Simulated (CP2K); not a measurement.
# CH8BFSi2 (SMILES FB([SiH3])C[SiH3]) at GFN2-xTB

What is the vertical electron affinity of CH8BFSi2 at GFN2-xTB? 

Program for the calculation: CP2K 2026.2.

2 further runs of the same task are left out: 2 set aside as unsound or not needed.

## Step 1: The molecule

CH8BFSi2: 13 atoms, total charge 0, spin state singlet. As SMILES, `FB([SiH3])C[SiH3]`. The coordinates come from a PBE0-D4/def2-TZVP relaxation. This is one conformer, not always the lowest.

Bond lengths: F1–B2 1.335 Å, B2–Si3 2.042 Å, B2–C4 1.545 Å, C4–Si5 1.890 Å, Si3–H6 1.490 Å, Si3–H7 1.489 Å, Si3–H8 1.490 Å, C4–H9 1.094 Å, C4–H10 1.095 Å, Si5–H11 1.485 Å, Si5–H12 1.486 Å, Si5–H13 1.487 Å. Some angles: F1–B2–Si3 116.8°, F1–B2–C4 118.3°, Si3–B2–C4 124.8°, B2–C4–Si5 109.3°, B2–Si3–H6 110.0°, B2–Si3–H7 111.5°, B2–Si3–H8 110.7°, B2–C4–H9 112.1°, B2–C4–H10 112.9°, Si5–C4–H9 105.0°.

## Step 2: The energy at GFN2-xTB

Contents of molecule.xyz:

```xyz
13

F     -2.069600     0.020500     0.884500
B     -0.783600     0.290500     0.651200
Si     0.547000    -0.231900     2.109800
C     -0.400200     0.913200    -0.709800
Si     0.101700    -0.460800    -1.907100
H      0.242900     0.508700     3.366700
H      1.946200     0.083900     1.710200
H      0.460500    -1.689300     2.405500
H      0.480200     1.558800    -0.634400
H     -1.226700     1.460300    -1.175000
H     -1.046200    -1.368000    -2.163100
H      0.549300     0.135200    -3.192100
H      1.218700    -1.255800    -1.331700
```

Contents of gas.inp:

```
&GLOBAL
   PROJECT_NAME gas
   RUN_TYPE ENERGY
   PRINT_LEVEL MEDIUM
&END GLOBAL

&FORCE_EVAL
   METHOD Quickstep
   &DFT
      &QS
         METHOD XTB
         EPS_DEFAULT 1.0E-10
         &XTB
            GFN_TYPE TBLITE
            &TBLITE
               METHOD GFN2
            &END TBLITE
            CHECK_ATOMIC_CHARGES F
         &END XTB
      &END QS
      &POISSON
         PERIODIC NONE
         POISSON_SOLVER ANALYTIC
      &END POISSON
      &SCF
         SCF_GUESS ATOMIC
         EPS_SCF 1.0E-06
         MAX_SCF 150
         ADDED_MOS 8
         &DIAGONALIZATION
            ALGORITHM STANDARD
         &END DIAGONALIZATION
         &MIXING
            METHOD DIRECT_P_MIXING
            ALPHA 0.4
         &END MIXING
      &END SCF
      &PRINT
         &MOMENTS
            PERIODIC F
            REFERENCE COM
            MAX_MOMENT 1
         &END MOMENTS
         &MO ON
            ENERGIES T
            OCCUPATION_NUMBERS T
            NDIGITS 6
            &EACH
               QS_SCF 0
            &END EACH
            ADD_LAST NUMERIC
         &END MO
         &HIRSHFELD OFF
         &END HIRSHFELD
      &END PRINT
   &END DFT
   &SUBSYS
      &CELL
         ABC 12 11.2 14.6
         PERIODIC NONE
      &END CELL
      &TOPOLOGY
         COORD_FILE_NAME molecule.xyz
         COORD_FILE_FORMAT XYZ
         &CENTER_COORDINATES
         &END CENTER_COORDINATES
      &END TOPOLOGY
   &END SUBSYS
&END FORCE_EVAL
```

Run with:

```sh
OMP_NUM_THREADS=1 cp2k.psmp -i gas.inp > gas.out 2>&1
```

Log:

```text
CP2K| version string:                                       CP2K version 2026.2
[...]
 GLOBAL| Method name                                                        CP2K
[...]
 GLOBAL| Run type                                                         ENERGY
[...]
                             - Atoms:                                         13
[...]
                             - Spherical basis functions:                     38
[...]
 Number of electrons:                                                         30
[...]
  *** SCF run converged in    15 steps ***
[...]
  Fermi energy:                                                -0.27995606412649
[...]
 TB_DIPOLE| Moment [Debye]          1.40041865       0.05644189      -1.43251466
 TB_DIPOLE| Derivative [a.u.]       0.00000000       0.00000000       0.00000000
[...]
 ENERGY| Total FORCE_EVAL ( QS ) energy [hartree]            -15.668026060931666
[...]
```

It took 0.26 s on 1 thread of Arm Neoverse V1, shared host.

## Step 3: The doublet anion at the same level

molecule.xyz is that of step 2.

Contents of gas.inp:

```
&GLOBAL
  PROJECT gas
  RUN_TYPE ENERGY
  PRINT_LEVEL MEDIUM
&END GLOBAL

&FORCE_EVAL
  METHOD QS
  &DFT
    CHARGE -1
    MULTIPLICITY 2
    UKS T
    &QS
      METHOD XTB
      EPS_DEFAULT 1.0E-10
      &XTB
        GFN_TYPE TBLITE
        &TBLITE
          METHOD GFN2
        &END TBLITE
        CHECK_ATOMIC_CHARGES F
      &END XTB
    &END QS
    &POISSON
      PERIODIC NONE
      POISSON_SOLVER ANALYTIC
    &END POISSON
    &SCF
      SCF_GUESS ATOMIC
      EPS_SCF 1.0E-06
      MAX_SCF 150
      ADDED_MOS 8
      &DIAGONALIZATION
        ALGORITHM STANDARD
      &END DIAGONALIZATION
      &MIXING
        METHOD DIRECT_P_MIXING
        ALPHA 0.4
      &END MIXING
      &SMEAR ON
        METHOD FERMI_DIRAC
        ELECTRONIC_TEMPERATURE [K] 300
      &END SMEAR
    &END SCF
    &PRINT
      &MOMENTS
        PERIODIC F
        REFERENCE COM
        MAX_MOMENT 1
      &END MOMENTS
      &MO ON
        ENERGIES T
        OCCUPATION_NUMBERS T
        NDIGITS 6
        &EACH
          QS_SCF 0
        &END EACH
        ADD_LAST NUMERIC
      &END MO
      &HIRSHFELD OFF
      &END HIRSHFELD
    &END PRINT
  &END DFT
  &SUBSYS
    &CELL
      ABC [angstrom] 12 11.2 14.6
      PERIODIC NONE
    &END CELL
    &TOPOLOGY
      COORD_FILE_NAME molecule.xyz
      COORD_FILE_FORMAT XYZ
      &CENTER_COORDINATES
      &END CENTER_COORDINATES
    &END TOPOLOGY
  &END SUBSYS
&END FORCE_EVAL
```

Run with:

```sh
OMP_NUM_THREADS=1 cp2k.psmp -i gas.inp > gas.out 2>&1
```

Log:

```text
CP2K| version string:                                       CP2K version 2026.2
[...]
 GLOBAL| Method name                                                        CP2K
[...]
 GLOBAL| Run type                                                         ENERGY
[...]
                             - Atoms:                                         13
[...]
                             - Spherical basis functions:                     38
[...]
 Number of electrons:                                                         16
[...]
  *** SCF run converged in    20 steps ***
[...]
  Fermi energy:                                                -0.02661920777281
[...]
 TB_DIPOLE| Moment [Debye]         -0.27645974       0.30565076      -2.21360085
 TB_DIPOLE| Derivative [a.u.]       0.00000000       0.00000000       0.00000000
[...]
 ENERGY| Total FORCE_EVAL ( QS ) energy [hartree]            -15.806067856902333
[...]
```

It took 0.32 s on 1 thread of Arm Neoverse V1, shared host.

## Step 4: Results

Level: GFN2-xTB.

| quantity | value |
| --- | --- |
| singlet CH8BFSi2: total energy | -15.66803 Eh |
| singlet CH8BFSi2: dipole moment (from atomic charges alone) | 2.00 D |
| singlet CH8BFSi2: HOMO energy | -10.00 eV |
| singlet CH8BFSi2: LUMO energy | -6.72 eV |
| singlet CH8BFSi2: HOMO–LUMO gap | 3.27 eV |
| doublet anion: total energy | -15.80607 Eh |
| doublet anion: HOMO energy (highest over α and β) | -0.89 eV |
| doublet anion: LUMO energy (lowest over α and β) | -0.56 eV |
| vertical electron affinity (to the doublet anion) | 3.756 eV |

At fixed nuclei the extra electron is bound by 3.76 eV (87 kcal/mol). A minimal valence basis can't be trusted even for the sign of an electron affinity. xTB total energies overstate such differences by several eV unless an empirical shift is taken off; none is applied here. The dipole (singlet CH8BFSi2) comes from point charges on the atoms alone, without atomic dipoles, so it is partial.
